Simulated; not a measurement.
# MgH6: one candidate of a structure search, part 4 of 4

Where does this trial cell of MgH6 go when cell and atoms are let free?

DFT PBE, scalar-relativistic, plane waves, PAW. The steps go on from the part before.

## (5) Variant: mp_grid.grid [15, 15, 12], preconditioner kerker_dos, chi_scale 0.1

Input file input.yaml:

```yaml
crystal:
  lattice:
    - [4.2568122745, 0.0, 0.0]
    - [-2.1284061372, 3.6865075688, 0.0]
    - [0.0, 0.0, 3.770500821]
  atoms:
    - { symbol: Mg, position: [0.0, 0.0, 0.0] }
    - { symbol: H, position: [0.6666666667, 0.3333333333, 0.6016437203] }
    - { symbol: H, position: [0.6666666667, 0.3333333333, 0.3983562797] }
    - { symbol: H, position: [0.0, 0.0, 0.5] }
    - { symbol: H, position: [0.4347525895, 0.5652474105, 0.0] }
    - { symbol: H, position: [0.4347525895, 0.869505179, 0.0] }
    - { symbol: H, position: [0.130494821, 0.5652474105, 0.0] }
basis:
  ecutwfc: 420
kpoints:
  mp_grid: { grid: [15, 15, 12] }
hamiltonian:
  xc: pbe
scf:
  occupations: { method: gaussian, width: 0.1 }
  mixing: { preconditioner: kerker_dos }
  initial_density: { chi_scale: 0.1 }
output:
  forces: true
  eigenvalues: true
  stress: true
relax:
  adjacent_minimum: "off"
  f_tol: 0.01
  max_steps: 80
  cell: { stress_tol: 0.05 }
```

Command:

```sh
$ dft run input.yaml --threads 1 --pin off --max-ram 2560MiB --backend cpu --events-out ev --progress --plain --runs-dir out
```

The program printed:

```text
Warning: RAYON_NUM_THREADS=1 ignored (pool sized by the plan → 1); use --threads N
Engine: dft, x86_64-unknown-linux-gnu
Pseudopotentials: kind: paw
Pseudopotential: Mg, paw, valence charge 10, recommended cutoff 420 eV (normal), Mg.paw
Pseudopotential: H, paw, valence charge 1, recommended cutoff 420 eV (normal), H.paw
Functional definition: PBE
  parameter kappa = 0.804
  parameter beta = 0.06672455060314922
  exchange = pbe_x(kappa = kappa, mu = beta*pi^2/3)
  correlation = pbe_c(beta = beta)
Crystal: 7 atoms, lattice volume = 59.170 Å³
Basis set: ecut = 420 eV, 1159 PW (Γ), exchange–correlation on 60×60×54 points (8 copies of the dense FFT grid, shifted against one another)
Bands: 15, of which v1, the nominal top of the filled ones, is band 8 counted from 1 (7 counted from 0)
Symmetry: 12 space group operations
Space group: P-6m2 (ITA 187), of the structure as read, at distance tolerance 3.9e-5 Å
k-points: 189 of 2700 (time reversal used)
Non-local potential: Mg, projectors of the file, l = 0: 3, l = 1: 2, l = 2: 1
Non-local potential: H, projectors of the file, l = 0: 2, l = 1: 1
PAW form: soft (Blöchl's): semilocal exchange-correlation on the pseudo side does not see the compensation charge
PAW one-centre angular grid: Mg, 110 points (default); XC on 64 Gauss nodes
PAW one-centre angular grid: H, 110 points (default); XC on 64 Gauss nodes
Initial density: superposition of atomic densities (chi_scale 0.1, normalization cell), built separately for each of the 2 bonded fragments (scf.initial_density.interfragment_charge_transfer: auto; true builds it for the cell as a whole; a typed value also counts as a typed key of the start: scf.initial_density.chi_scale says what that changes, if anything)
Initial wavefunctions: pseudopotential atomic-orbital guess
Functional: x = pbe(κ = 0.804, μ = 0.2195149727645171), c = pbe(β = 0.06672455060314922)
SCF iter   1: F=—  HF=-2015.827441 eV  |F-HF|=—  |Δ(HF+E_count)|=         —  Δρ=7.08e-2  dr2=2.72e0  ethr=3.10e-3  ⟨swp⟩=5.2  Hψ=15151  notcnv=0  defer=232
SCF iter   2: F=—  HF=-2015.242278 eV  |F-HF|=—  |Δ(HF+E_count)|=   5.85e-1  Δρ=4.01e-2  dr2=1.02e0  ethr=3.10e-3  ⟨swp⟩=2.0  Hψ=5186  notcnv=0  defer=362
SCF iter   3: F=—  HF=-2014.883398 eV  |F-HF|=—  |Δ(HF+E_count)|=   3.59e-1  Δρ=8.01e-3  dr2=2.74e-2  ethr=3.10e-3  ⟨swp⟩=2.1  Hψ=4023  notcnv=0  defer=362
SCF iter   4: F=—  HF=-2014.903518 eV  |F-HF|=—  |Δ(HF+E_count)|=   2.01e-2  Δρ=2.47e-3  dr2=5.48e-3  ethr=1.71e-4  ⟨swp⟩=2.9  Hψ=5712  notcnv=0  defer=369
SCF iter   5: F=—  HF=-2014.905287 eV  |F-HF|=—  |Δ(HF+E_count)|=   1.77e-3  Δρ=7.05e-4  dr2=3.98e-4  ethr=3.42e-5  ⟨swp⟩=2.0  Hψ=3639  notcnv=0  defer=369
SCF iter   6: F=—  HF=-2014.906148 eV  |F-HF|=—  |Δ(HF+E_count)|=   8.61e-4  Δρ=2.98e-4  dr2=6.78e-5  ethr=2.48e-6  ⟨swp⟩=2.0  Hψ=4051  notcnv=0  defer=369
SCF iter   7: F=—  HF=-2014.906282 eV  |F-HF|=—  |Δ(HF+E_count)|=   1.34e-4  Δρ=1.00e-4  dr2=1.32e-5  ethr=4.24e-7  ⟨swp⟩=2.0  Hψ=3853  notcnv=0  defer=369
SCF iter   8: F=—  HF=-2014.906293 eV  |F-HF|=—  |Δ(HF+E_count)|=   1.07e-5  Δρ=3.65e-5  dr2=1.54e-6  ethr=8.28e-8  ⟨swp⟩=2.0  Hψ=3231  notcnv=0  defer=369
SCF iter   9: F=-2014.906293 eV  HF=-2014.906293 eV  |F-HF|=8.10e-8  |Δ(HF+E_count)|=   3.66e-7  Δρ=9.21e-6  dr2=4.66e-8  ethr=6.25e-10  ⟨swp⟩=9.0  Hψ=15631  notcnv=0
SCF 1 converged in 9 iterations: F = -2014.906293 eV  dr2 = 4.66e-8
relax step   1: F+E_penalty+E_count = -2014.90629329 eV  Δ(F+E_penalty+E_count) = +0.000e0 eV  max|allowed force component| = 1.232e-1 eV/Å  Δτ_max = 0.0000 Å  P = +0.237 GPa  Ω = 59.170 Å³  (9 SCF iters, dr2 threshold 1.00e-7 eV, accepted)
Crystal: 7 atoms, lattice volume = 59.716 Å³
Basis set: ecut = 420 eV, 1195 PW (Γ), exchange–correlation on 60×60×54 points (8 copies of the dense FFT grid, shifted against one another)
Initial density: handed on by an earlier stage of this run
Initial wavefunctions: those handed on with the density
iter 1 solved again at ethr=3.82e-6 eV; its pass at ethr=3.10e-3 eV (dr2=6.12e-4 eV) is discarded
SCF iter   1: F=—  HF=-2014.907403 eV  |F-HF|=—  |Δ(HF+E_count)|=         —  Δρ=1.02e-3  dr2=5.97e-4  ethr=3.82e-6  ⟨swp⟩=2.0  Hψ=17745  notcnv=0
SCF iter   2: F=—  HF=-2014.907328 eV  |F-HF|=—  |Δ(HF+E_count)|=   7.48e-5  Δρ=5.36e-4  dr2=1.88e-4  ethr=3.73e-6  ⟨swp⟩=1.0  Hψ=2835  notcnv=0
SCF iter   3: F=—  HF=-2014.907298 eV  |F-HF|=—  |Δ(HF+E_count)|=   2.95e-5  Δρ=1.01e-4  dr2=8.57e-6  ethr=1.18e-6  ⟨swp⟩=1.9  Hψ=3008  notcnv=0
SCF iter   4: F=—  HF=-2014.907308 eV  |F-HF|=—  |Δ(HF+E_count)|=   9.40e-6  Δρ=2.65e-5  dr2=8.80e-7  ethr=5.35e-8  ⟨swp⟩=2.0  Hψ=3511  notcnv=0
SCF iter   5: F=-2014.907309 eV  HF=-2014.907309 eV  |F-HF|=6.95e-8  |Δ(HF+E_count)|=   1.30e-6  Δρ=1.06e-5  dr2=1.38e-7  ethr=4.38e-9  ⟨swp⟩=5.9  Hψ=13093  notcnv=0
SCF 2 converged in 5 iterations: F = -2014.907309 eV  dr2 = 1.38e-7
relax step   2: F+E_penalty+E_count = -2014.90730908 eV  Δ(F+E_penalty+E_count) = -1.016e-3 eV  max|allowed force component| = 4.988e-2 eV/Å  Δτ_max = 0.0046 Å  P = -0.045 GPa  Ω = 59.716 Å³  energy of the carried Pulay correction = -6.691e-4 eV  (5 SCF iters, dr2 threshold 7.00e-7 eV, accepted)
Crystal: 7 atoms, lattice volume = 59.746 Å³
Basis set: ecut = 420 eV, 1171 PW (Γ), exchange–correlation on 60×60×54 points (8 copies of the dense FFT grid, shifted against one another)
iter 1 solved again at ethr=1.17e-6 eV; its pass at ethr=3.10e-3 eV (dr2=1.87e-4 eV) is discarded
SCF iter   1: F=—  HF=-2014.907535 eV  |F-HF|=—  |Δ(HF+E_count)|=         —  Δρ=6.72e-4  dr2=1.94e-4  ethr=1.17e-6  ⟨swp⟩=2.0  Hψ=17785  notcnv=0
SCF iter   2: F=—  HF=-2014.907514 eV  |F-HF|=—  |Δ(HF+E_count)|=   2.11e-5  Δρ=3.51e-4  dr2=5.87e-5  ethr=1.17e-6  ⟨swp⟩=1.0  Hψ=2835  notcnv=0
SCF iter   3: F=—  HF=-2014.907538 eV  |F-HF|=—  |Δ(HF+E_count)|=   2.49e-5  Δρ=5.50e-5  dr2=2.71e-6  ethr=3.67e-7  ⟨swp⟩=2.0  Hψ=3170  notcnv=0
SCF iter   4: F=—  HF=-2014.907539 eV  |F-HF|=—  |Δ(HF+E_count)|=   3.78e-7  Δρ=1.67e-5  dr2=1.76e-7  ethr=1.69e-8  ⟨swp⟩=2.3  Hψ=3583  notcnv=0
SCF iter   5: F=-2014.907539 eV  HF=-2014.907539 eV  |F-HF|=3.89e-8  |Δ(HF+E_count)|=   5.53e-8  Δρ=6.42e-6  dr2=3.47e-8  ethr=9.72e-10  ⟨swp⟩=4.9  Hψ=11485  notcnv=0
SCF 3 converged in 5 iterations: F = -2014.907539 eV  dr2 = 3.47e-8
relax step   3: F+E_penalty+E_count = -2014.90753897 eV  Δ(F+E_penalty+E_count) = -2.299e-4 eV  max|allowed force component| = 2.208e-2 eV/Å  Δτ_max = 0.0034 Å  P = +0.034 GPa  Ω = 59.746 Å³  energy of the carried Pulay correction = -7.055e-4 eV  (5 SCF iters, dr2 threshold 1.55e-7 eV, accepted)
Crystal: 7 atoms, lattice volume = 59.711 Å³
iter 1 solved again at ethr=1.14e-7 eV; its pass at ethr=3.10e-3 eV (dr2=1.83e-5 eV) is discarded
SCF iter   1: F=—  HF=-2014.907661 eV  |F-HF|=—  |Δ(HF+E_count)|=         —  Δρ=2.35e-4  dr2=1.95e-5  ethr=1.14e-7  ⟨swp⟩=2.2  Hψ=16441  notcnv=0
SCF iter   2: F=—  HF=-2014.907694 eV  |F-HF|=—  |Δ(HF+E_count)|=   3.33e-5  Δρ=1.44e-4  dr2=8.11e-6  ethr=1.14e-7  ⟨swp⟩=1.0  Hψ=2835  notcnv=0
SCF iter   3: F=—  HF=-2014.907695 eV  |F-HF|=—  |Δ(HF+E_count)|=   1.24e-6  Δρ=1.68e-5  dr2=2.32e-7  ethr=5.07e-8  ⟨swp⟩=1.8  Hψ=3140  notcnv=0
SCF iter   4: F=-2014.907696 eV  HF=-2014.907696 eV  |F-HF|=1.76e-8  |Δ(HF+E_count)|=   1.26e-7  Δρ=5.46e-6  dr2=2.44e-8  ethr=1.90e-10  ⟨swp⟩=5.9  Hψ=12446  notcnv=0
SCF 4 converged in 4 iterations: F = -2014.907696 eV  dr2 = 2.44e-8
relax step   4: F+E_penalty+E_count = -2014.90769558 eV  Δ(F+E_penalty+E_count) = -1.566e-4 eV  max|allowed force component| = 4.423e-3 eV/Å  Δτ_max = 0.0038 Å  P = -0.014 GPa  Ω = 59.711 Å³  energy of the carried Pulay correction = -6.635e-4 eV  (4 SCF iters, dr2 threshold 3.05e-8 eV, accepted)
Initial wavefunctions: pseudopotential atomic-orbital guess (no wavefunctions were taken with the density)
iter 1 solved again at ethr=1.05e-7 eV; its pass at ethr=3.10e-3 eV (dr2=1.68e-5 eV) is discarded
SCF iter   1: F=—  HF=-2014.907994 eV  |F-HF|=—  |Δ(HF+E_count)|=         —  Δρ=1.45e-4  dr2=3.87e-7  ethr=1.05e-7  ⟨swp⟩=3.3  Hψ=23932  notcnv=0
SCF iter   2: F=—  HF=-2014.908319 eV  |F-HF|=—  |Δ(HF+E_count)|=   3.25e-4  Δρ=7.38e-5  dr2=1.13e-7  ethr=2.42e-9  ⟨swp⟩=2.0  Hψ=4341  notcnv=0
SCF iter   3: F=—  HF=-2014.908417 eV  |F-HF|=—  |Δ(HF+E_count)|=   9.87e-5  Δρ=2.24e-6  dr2=3.97e-9  ethr=7.06e-10  ⟨swp⟩=2.0  Hψ=3591  notcnv=0
SCF iter   4: F=—  HF=-2014.908417 eV  |F-HF|=—  |Δ(HF+E_count)|=   3.74e-9  Δρ=1.10e-6  dr2=1.67e-9  ethr=2.48e-11  ⟨swp⟩=2.2  Hψ=4025  notcnv=0
SCF iter   5: F=—  HF=-2014.908417 eV  |F-HF|=—  |Δ(HF+E_count)|=   1.66e-9  Δρ=5.42e-7  dr2=3.81e-10  ethr=1.04e-11  ⟨swp⟩=2.5  Hψ=4024  notcnv=0
SCF iter   6: F=-2014.908417 eV  HF=-2014.908417 eV  |F-HF|=5.68e-11  |Δ(HF+E_count)|=  6.20e-10  Δρ=2.30e-7  dr2=1.87e-11  ethr=1.00e-12  ⟨swp⟩=3.1  Hψ=9663  notcnv=0
SCF 5 converged in 6 iterations: F = -2014.908417 eV  dr2 = 1.87e-11
relax step   5: F+E_penalty+E_count = -2014.90841743 eV  Δ(F+E_penalty+E_count) = -7.219e-4 eV  max|allowed force component| = 4.938e-3 eV/Å  Δτ_max = 0.0000 Å  P = -0.005 GPa  Ω = 59.711 Å³  stress off target by 2.69e-2 GPa  SCF on the basis re-selected at this cell (its energy is not comparable with the rows above)  (6 SCF iters)
basis re-selected at this cell: Δ(F+E_penalty+E_count) = -7.219e-4 eV, ΔP = +0.009 GPa vs the last step (what re-selecting the basis moved, of the pressure what is left beyond the Pulay correction that the steps carried, after the strain that the cell walked since its last selection, with what the two solves' SCF thresholds leave and, on support functions, any second-order correction that the steps lacked; it is no measure of the basis error at this ecutwfc). This SCF's stress stands 2.69e-2 GPa from its target on what of the cell is left free (relax.cell.stress_tol is 5.00e-2 GPa) and its largest allowed force component is 4.94e-3 eV/Å (relax.f_tol is 1.00e-2 eV/Å): within both
SCF converged after 6 iterations
Free energy (F): -2014.908417 eV
Harris-Foulkes:  -2014.908417 eV  (|F-HF|=5.68e-11)
Internal energy: -2014.899719 eV  (E = F + TS)
E sigma→0 (E₀):  -2014.904068 eV
Entropy (-TS):   -0.008698 eV (-1.243 meV/atom)
Fermi energy:    1.091365 eV
--- Per-component energies (eV) ---
  E_band       = -422.042972
  E_kinetic    = 152.963838
  E_local      = -1935.570572  (includes V_loc(G=0)·N_el)
  E_nonlocal   = 104.043561
  E_hartree    = 695.867711
  E_xc         = -80.193798
  E_vxc        = -103.520790  (∫ρ·V_xc dr)
  E_paw        = -295.286589  (= ΣΔE_a)
  E_vpaw       = -31.688079  (= ΣTr[D̂ρ^β])
  E_aug_tail   = -0.006436  (compensation charges beyond the density's cutoff)
  E_ewald      = -656.717433
  E_smearing   = -0.008698  (= −TS)
  E_closure    = -0.000000  (closes the sum)
  Σ components = -2014.908417   (vs F -2014.908417, Δ=0.00e0)
--- Forces (eV/Å), atoms counted from 1 ---
  atom   1  Mg    -0.00000000    -0.00000000     0.00000000
  atom   2  H      0.00000000     0.00000000     0.00493768
  atom   3  H      0.00000000     0.00000000    -0.00493768
  atom   4  H     -0.00000000    -0.00000000     0.00000000
  atom   5  H      0.00053389    -0.00030824     0.00000000
  atom   6  H      0.00000000     0.00061649    -0.00000000
  atom   7  H     -0.00053389    -0.00030824     0.00000000
  max |Σ_I F_I| component: 2.62e-16 eV/Å
--- Stress (GPa, compression-positive) ---
       -0.020279      -0.000000      -0.000000
       -0.000000      -0.020279       0.000000
       -0.000000       0.000000       0.026941
  P = ⅓ Tr σ = -0.0045 GPa (-0.045 kbar)
--- Band table (eV; the first three rows and the last of 189) ---
  k-point 0: bands = ["-74.2699", "-41.0524", "-41.0524", "-40.9669", "-8.4111", "-4.1680", "-0.6678", "1.7987", "1.7987", "5.3006", "6.2906", "6.2906", "7.6021", "12.6102", "12.9226"]
  k-point 1: bands = ["-74.2699", "-41.0524", "-41.0524", "-40.9671", "-8.3671", "-4.2293", "-0.6596", "1.8182", "1.8182", "5.0187", "6.3510", "6.3510", "8.0439", "12.1945", "12.4728"]
  k-point 2: bands = ["-74.2698", "-41.0524", "-41.0524", "-40.9677", "-8.2388", "-4.4076", "-0.6346", "1.8728", "1.8728", "4.5487", "6.5306", "6.5306", "8.8344", "11.4818", "11.8475"]
  k-point 188: bands = ["-74.2698", "-41.0531", "-41.0529", "-40.9699", "-6.6410", "-4.6887", "-1.5866", "-0.9814", "-0.1777", "4.4847", "7.3272", "8.7332", "10.0196", "10.0562", "11.7215"]
--- Relaxed structure (4 steps of the walk, 4 accepted, 1 SCFs on fresh bases) ---
  F+E_penalty+E_count = -2014.90841743 eV   max|allowed force component| = 4.938e-3 eV/Å   (the final SCF, on the basis selected at the relaxed cell)
  cell:  # Å, volume = 59.7115 Å³
    - [4.252107343150679, -2.883570021587267e-11, 0.0]
    - [-2.126053671550367, 3.682432978801261, 0.0]
    - [0.0, 0.0, 3.8134554902238906]
  atoms:
    - { symbol: Mg, position: [-3.098385804877617e-17, -1.0523135457064029e-17, 0.0] }
    - { symbol: H, position: [0.6666666666666666, 0.3333333333333332, 0.5996805524002613] }
    - { symbol: H, position: [0.6666666666666666, 0.3333333333333332, 0.4003194475997388] }
    - { symbol: H, position: [-3.098385804877617e-17, -1.0523135457064026e-17, 0.5] }
    - { symbol: H, position: [0.4354599079300524, 0.5645400920699474, 0.0] }
    - { symbol: H, position: [0.43545990793005246, 0.8709198158601049, 0.0] }
    - { symbol: H, position: [0.12908018413989497, 0.5645400920699474, 0.0] }
```

It took 2.3 min on 1 thread of AMD EPYC (Zen 3), shared host; peak memory 0.49 GiB.

| run | ending | energy change | pressure (GPa) | gap (eV) | force (eV/Å) | cycles | time |
| --- | --- | --- | --- | --- | --- | --- | --- |
| step 4 | converged | 0 | 0.0 | 0.00 | 0.01 | - | 78 s |
| variant | converged | -0.3 meV/atom | 0.0 | 0.00 | 0.00 | - | 2.3 min |

Changing the k-point mesh, mixing and start moves the energy by -0.3 meV/atom, and the final volume goes from 59.87 to 59.71 Å³. Sampling errors of the energy have no fixed sign. Cost: 2.3 min against 78 s.

## (6) Outcome

This closing draws on all 4 parts. Changes of volume or cell count from the first structure of part 1.

```
                                                              quantity                                                                       value
                                symmetry at the end (tolerance 0.05 Å)                                                 space group P-6m2 (No. 187)
                                                     conventional cell  a = 4.260 Å, b = 4.260 Å, c = 3.809 Å, α = 90.00°, β = 90.00°, γ = 120.00°
                                                                volume                                                                8.55 Å³/atom
energy over the elements (uncorrected; H, N, O, F and Cl as molecules)                                                               +0.59 eV/atom
                                                       gap on the mesh                                                                none (metal)
```

**Reading.** The space group P-6m2 (No. 187) is kept, and the volume per atom grows by 7.2 % from the first guess. The formation energy is positive, so the separate elements lie lower. No finished test with a distortion of lower symmetry is shown, so the end may be a saddle point.
